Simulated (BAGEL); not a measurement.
**BSiNH2ClF (SMILES F[Si]1(Cl)BN1) at RI-MP2/cc-pVDZ (density fitting with qzvpp-jkfit)**

What is the energy change on altering one bond length of BSiNH2ClF at RI-MP2/cc-pVDZ (density fitting with qzvpp-jkfit)? 

The results are computed with BAGEL 1.2.2.

1 further run of the same task is left out (set aside as unsound or not needed).

### 1 The system as given

BSiNH2ClF: 7 atoms, total charge 0, spin state singlet. SMILES: `F[Si]1(Cl)BN1`. The shape is that of a PBE0-D4/def2-TZVP optimisation.

Bond lengths: F1–Si2 1.589 Å, Si2–Cl3 2.036 Å, Si2–B4 1.896 Å, Si2–N5 1.717 Å, B4–N5 1.402 Å, B4–H6 1.186 Å, N5–H7 1.011 Å. Some angles: F1–Si2–Cl3 104.6°, F1–Si2–B4 126.6°, F1–Si2–N5 115.8°, Cl3–Si2–B4 128.7°, Cl3–Si2–N5 116.7°, B4–Si2–N5 45.3°, Si2–B4–N5 60.6°, Si2–N5–B4 74.1°, Si2–B4–H6 164.3°, N5–B4–H6 135.1°.

### 2 The energy at RI-MP2/cc-pVDZ (density fitting with qzvpp-jkfit)

The input, calc.json:

```json
{ "bagel": [

{
  "title": "molecule",
  "basis": "cc-pvdz.json",
  "df_basis": "qzvpp-jkfit",
  "angstrom": true,
  "geometry": [
    { "atom": "F", "xyz": [   -0.412200,   -2.179200,   -0.210300 ] },
    { "atom": "Si", "xyz": [   -0.003600,   -0.782500,    0.428000 ] },
    { "atom": "Cl", "xyz": [    1.448800,   -1.240300,    1.779600 ] },
    { "atom": "B", "xyz": [   -0.771300,    0.907300,    0.039600 ] },
    { "atom": "N", "xyz": [    0.347500,    0.475500,   -0.686800 ] },
    { "atom": "H", "xyz": [   -1.454900,    1.876800,    0.033100 ] },
    { "atom": "H", "xyz": [    0.906900,    0.874400,   -1.428900 ] }
  ]
},
{
  "title": "hf"
},
{
  "title": "mp2",
  "ncore": 13
}

]}
```

The basis set cc-pVDZ is read from a file made from the Basis Set Exchange's data (not shown).

Launch:

```bash
BAGEL_NUM_THREADS=1 BAGEL calc.json > calc.out
```

Log:

```text
* using 1 threads per process

  ===============================================================
  ===============================================================

  *** Geometry ***

  { "atom" : "F", "xyz" : [     -0.778945,     -4.118091,     -0.397409 ] },
  { "atom" : "Si", "xyz" : [     -0.006803,     -1.478711,      0.808803 ] },
  { "atom" : "Cl", "xyz" : [      2.737835,     -2.343827,      3.362957 ] },
  { "atom" : "B", "xyz" : [     -1.457546,      1.714549,      0.074833 ] },
  { "atom" : "N", "xyz" : [      0.656680,      0.898565,     -1.297864 ] },
  { "atom" : "H", "xyz" : [     -2.749363,      3.546638,      0.062550 ] },
  { "atom" : "H", "xyz" : [      1.713793,      1.652377,     -2.700230 ] },

  Number of auxiliary basis functions:      521

  Since a DF basis is specified, we compute 2- and 3-index integrals:
    o Being stored without compression. Storage requirement is 0.032 GB

  Number of basis functions:       88
  Number of electrons      :       54

    * METHOD: MOLECULE                             0.70

  *** RHF ***

  === Nuclear Repulsion ===
   267.5357598606

      * DIIS with orbital gradients will be used.

  === RHF iteration (cc-pvdz.json) ===
      0       -928.00862205          0.01744635           0.17
      1       -928.18453190          0.01247108           0.16
      2       -928.28313823          0.00145300           0.16
      3       -928.28533302          0.00042362           0.16
      4       -928.28552824          0.00011851           0.16
      5       -928.28554585          0.00005375           0.17
      6       -928.28554953          0.00002013           0.17
      7       -928.28555032          0.00000492           0.18
      8       -928.28555037          0.00000227           0.13
      9       -928.28555038          0.00000081           0.12
     10       -928.28555038          0.00000023           0.12
     11       -928.28555038          0.00000010           0.13
     12       -928.28555038          0.00000004           0.14
     13       -928.28555038          0.00000001           0.15
     14       -928.28555038          0.00000001           0.14
    * SCF iteration converged.

    * Permanent dipole moment:
           (   -0.069665,    -0.797031,     0.465798) a.u.

    * METHOD: HF                                   2.71

  *** RHF ***

  === Nuclear Repulsion ===
   267.5357598606

      * DIIS with orbital gradients will be used.

  === RHF iteration (cc-pvdz.json) ===
      0       -928.28555038          0.00000000           0.11
    * SCF iteration converged.

    * Permanent dipole moment:
           (   -0.069665,    -0.797031,     0.465798) a.u.

  === DF-MP2 calculation ===

    * freezing 13 orbitals
    * 3-index integral transformation done
    * assembly done

      MP2 correlation energy:   -0.6520130154      0.06

      MP2 total energy:       -928.9375633920

    * METHOD: MP2                                  0.35

  ===============================================================
```

Run time: 4.5 s. Hardware: 1 thread of Intel Xeon at 2.50GHz (Skylake/Cascade Lake), shared host.

### 3 The distorted shape at the same level

The input, job.json:

```json
{ "bagel" : [

{
  "title" : "molecule",
  "basis" : "cc-pvdz.json",
  "df_basis" : "qzvpp-jkfit",
  "angstrom" : true,
  "geometry" : [
    { "atom" : "F", "xyz" : [      -0.691914,      -2.378660,       0.160768 ] },
    { "atom" : "Si", "xyz" : [      -0.283314,      -0.981960,       0.799068 ] },
    { "atom" : "Cl", "xyz" : [       1.169086,      -1.439760,       2.150668 ] },
    { "atom" : "B", "xyz" : [      -1.051014,       0.707840,       0.410668 ] },
    { "atom" : "N", "xyz" : [       0.067786,       0.276040,      -0.315732 ] },
    { "atom" : "H", "xyz" : [      -1.734614,       1.677340,       0.404168 ] },
    { "atom" : "H", "xyz" : [       0.906900,       0.874400,      -1.428900 ] }
  ]
},

{ "title" : "hf" },

{ "title" : "mp2", "ncore" : 13 }

]}
```

The basis set cc-pVDZ is read from a file made from the Basis Set Exchange's data (not shown).

Launch:

```bash
BAGEL_NUM_THREADS=1 BAGEL job.json > job.out
```

Log:

```text
* using 1 threads per process

  ===============================================================
  ===============================================================

  *** Geometry ***

  { "atom" : "F", "xyz" : [     -1.307528,     -4.495016,      0.303807 ] },
  { "atom" : "Si", "xyz" : [     -0.535386,     -1.855635,      1.510020 ] },
  { "atom" : "Cl", "xyz" : [      2.209252,     -2.720752,      4.064174 ] },
  { "atom" : "B", "xyz" : [     -1.986129,      1.337624,      0.776050 ] },
  { "atom" : "N", "xyz" : [      0.128097,      0.521640,     -0.596647 ] },
  { "atom" : "H", "xyz" : [     -3.277945,      3.169713,      0.763767 ] },
  { "atom" : "H", "xyz" : [      1.713793,      1.652377,     -2.700230 ] },

  Number of auxiliary basis functions:      521

  Since a DF basis is specified, we compute 2- and 3-index integrals:
    o Being stored without compression. Storage requirement is 0.032 GB

  Number of basis functions:       88
  Number of electrons      :       54

    * METHOD: MOLECULE                             0.72

  *** RHF ***

  === Nuclear Repulsion ===
   265.3068614513

      * DIIS with orbital gradients will be used.

  === RHF iteration (cc-pvdz.json) ===
      0       -927.90073743          0.01750071           0.17
      1       -928.06379219          0.01373756           0.17
      2       -928.18614509          0.00160821           0.16
      3       -928.18875346          0.00070511           0.16
      4       -928.18923225          0.00020440           0.15
      5       -928.18927580          0.00006794           0.15
      6       -928.18928313          0.00002711           0.13
      7       -928.18928448          0.00000705           0.12
      8       -928.18928459          0.00000280           0.12
      9       -928.18928460          0.00000098           0.12
     10       -928.18928460          0.00000027           0.12
     11       -928.18928460          0.00000012           0.12
     12       -928.18928460          0.00000004           0.12
     13       -928.18928460          0.00000001           0.11
     14       -928.18928460          0.00000001           0.12
    * SCF iteration converged.

    * Permanent dipole moment:
           (   -0.018994,    -0.785158,     0.401067) a.u.

    * METHOD: HF                                   2.53

  *** RHF ***

  === Nuclear Repulsion ===
   265.3068614513

      * DIIS with orbital gradients will be used.

  === RHF iteration (cc-pvdz.json) ===
      0       -928.18928460          0.00000000           0.11
    * SCF iteration converged.

    * Permanent dipole moment:
           (   -0.018993,    -0.785158,     0.401066) a.u.

  === DF-MP2 calculation ===

    * freezing 13 orbitals
    * 3-index integral transformation done
    * assembly done

      MP2 correlation energy:   -0.6710421705      0.07

      MP2 total energy:       -928.8603267742

    * METHOD: MP2                                  0.33

  ===============================================================
```

Wall time 4.2 s (1 thread of Intel Xeon at 2.50GHz (Skylake/Cascade Lake), shared host).

### 4 Summary of results

Level: RI-MP2/cc-pVDZ (density fitting with qzvpp-jkfit), 13 core orbitals frozen.

| quantity | value |
| --- | --- |
| first shape: total energy | -928.93756 Eh |
| first shape: correlation energy (13 core orbitals frozen) | -652.0 mEh |
| distorted shape: total energy | -928.86033 Eh |
| distorted shape: correlation energy (13 core orbitals frozen) | -671.0 mEh |
| energy change with the N5–H7 bond stretched from 1.011 to 1.517 Å | 2.102 eV |

In words: With the N5–H7 bond stretched from 1.011 to 1.517 Å the energy rises by 2.10 eV (48 kcal/mol). The first shape isn't relaxed at this level, so the change isn't measured from a minimum.
